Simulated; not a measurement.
# Be3Bi: the cost of one run

Computed with an electronic-structure code (DFT PBE, scalar-relativistic, plane waves, PAW, unless a step's input says otherwise).

**1. The structure to begin with**

The structure is cubic, space group Pm-3n (No. 223). The conventional cell has a = 4.805 Å, b = 4.805 Å, c = 4.805 Å, α = 90.00°, β = 90.00°, γ = 90.00°. Be (site symmetry -4m2) is surrounded by 2 Be at 2.40 Å and 4 Bi at 2.69 Å. Bi (site symmetry m-3) is surrounded by 12 Be at 2.69 Å.

Coordinates:

```cif
data_structure
_symmetry_space_group_name_H-M 'Pm-3n'
_symmetry_Int_Tables_number 223
_cell_length_a 4.8047
_cell_length_b 4.8047
_cell_length_c 4.8047
_cell_angle_alpha 90.000
_cell_angle_beta 90.000
_cell_angle_gamma 90.000
_cell_volume 110.91
loop_
_atom_site_label
_atom_site_type_symbol
_atom_site_symmetry_multiplicity
_atom_site_Wyckoff_symbol
_atom_site_fract_x
_atom_site_fract_y
_atom_site_fract_z
_atom_site_occupancy
Be1 Be 6 c 0.00000 0.50000 0.25000 1
Bi1 Bi 2 a 0.00000 0.00000 0.00000 1
```

This is candidate A: A15 type (Pm-3n, No. 223).

(A quick probe on a coarse mesh, which set the mesh and smearing, is not shown.)

**3. Coarse relaxation (candidate A)**

Contents of input.yaml:

```yaml
crystal:
  lattice:
    - [4.8046684326, 0.0, 0.0]
    - [0.0, 4.8046684326, 0.0]
    - [0.0, 0.0, 4.8046684326]
  atoms:
    - { symbol: Be, position: [0.0, 0.5, 0.25] }
    - { symbol: Be, position: [0.0, 0.5, 0.75] }
    - { symbol: Be, position: [0.25, 0.0, 0.5] }
    - { symbol: Be, position: [0.75, 0.0, 0.5] }
    - { symbol: Be, position: [0.5, 0.75, 0.0] }
    - { symbol: Be, position: [0.5, 0.25, 0.0] }
    - { symbol: Bi, position: [0.0, 0.0, 0.0] }
    - { symbol: Bi, position: [0.5, 0.5, 0.5] }
basis:
  ecutwfc: 420
kpoints:
  mp_grid: { grid: [4, 4, 4] }
hamiltonian:
  xc: pbe
scf:
  occupations: { method: gaussian, width: 0.1 }
  lower_state_search: "off"
output:
  forces: true
  stress: true
  eigenvalues: true
relax:
  adjacent_minimum: "off"
  f_tol: 0.04
  max_steps: 70
  cell: { stress_tol: 0.4 }
```

On the command line:

```sh
> dft run input.yaml --threads 1 --pin off --max-ram 2560MiB --backend cpu --events-out ev --progress --plain --runs-dir out
```

Q: Estimate wall time and peak memory on 1 thread of Intel Xeon Platinum 8259CL at 2.50GHz (Skylake/Cascade Lake), shared host.

About 21 s, with a peak of 0.43 GiB.
